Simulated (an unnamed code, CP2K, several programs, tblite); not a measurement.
Energy against volume for an ordered 8-atom cell of AgYTe2 on the rocksalt lattice (Pmmn), at fixed shape and fractional coordinates, computed by several methods (PBE and r2SCAN, where shown, with plane waves in the unnamed code); the cell shown is that of r2SCAN. With free coordinates or axes held, a curve is too stiff, and on another method's shape its minimum isn't the method's own volume. It is orthorhombic, Pmmn (No. 59); a = 4.411 Å, b = 6.042 Å, c = 8.835 Å in the conventional setting, 29.43 Å³ an atom. Ag is surrounded by 6 Te at 3.03–3.22 Å; Te is surrounded by 2 Y at 3.02 Å and 4 Ag at 3.03–3.08 Å; Y is surrounded by 6 Te at 3.02–3.16 Å; Te is surrounded by 4 Y at 3.06–3.16 Å and 2 Ag at 3.22 Å. All values are calculated for a non-magnetic cell, which may be hypothetical. Energies count from each curve's lowest point; fits are third-order Birch-Murnaghan.

```
Ag Te Y
1.0
     4.41069    0.00000    0.00000
     0.00000    6.04233    0.00000
     0.00000    0.00000    8.83482
Ag Te Y
2 4 2
Direct
  0.00000 0.00000 0.86746
  0.50000 0.50000 0.13254
  0.00000 0.50000 0.88873
  0.50000 0.00000 0.11127
  0.00000 0.50000 0.39767
  0.50000 0.00000 0.60233
  0.00000 0.00000 0.34558
  0.50000 0.50000 0.65442
```

**Question.** PBE, on the shape of its own relaxed cell, gives
```csv
V (Å³/atom),E (meV/atom)
27.640,19.14
28.522,4.59
29.404,0.00
30.286,3.89
31.168,14.96
```
What equilibrium volume and bulk modulus follow?

**Answer.** V₀ = 29.42 Å³ an atom and B₀ = 51 GPa.

**Question.** PBE/DZVP (CP2K), on the shape of the cell shown, gives
```csv
V (Å³/atom),E (meV/atom)
25.900,104.90
27.666,27.14
29.432,0.00
31.198,9.29
32.964,44.85
```
What equilibrium volume and bulk modulus follow?

**Answer.** V₀ = 29.78 Å³ an atom and B₀ = 52 GPa.

GFN1-xTB (tblite), on the shape of the cell shown, as a cluster of 32 atoms at the zone centre:
```tsv
V (Å³/atom)	E (meV/atom)
25.900	0.00
27.666	103.06
29.432	234.19
31.198	381.68
32.964	538.35
```
The lowest point is an end point, so the minimum isn't bracketed.

r2SCAN, on the shape of its own relaxed cell:

| V (Å³/atom) | E (meV/atom) |
| --- | --- |
| 27.666 | 20.19 |
| 28.549 | 4.76 |
| 29.432 | 0.00 |
| 30.315 | 4.31 |
| 31.198 | 16.34 |

V₀ = 29.43 Å³ an atom and B₀ = 55 GPa.

PBE/SZV (CP2K), on the shape of the cell shown:
```csv
V (Å³/atom),E (meV/atom)
25.900,129.76
27.666,36.48
29.432,0.00
31.198,4.24
32.964,37.70
```
V₀ = 30.08 Å³ an atom and B₀ = 55 GPa.

Wall-clock times, where recorded: PBE single point in the unnamed code (5 runs, 8 atoms), 10 to 11 s each on 2 threads; r2SCAN single point in the unnamed code (5 runs, 8 atoms), 35 to 41 s each on 2 threads. They ran on Arm Neoverse V1. Each time covers all that its run computed. The hosts were shared, and the unnamed code was a development build.
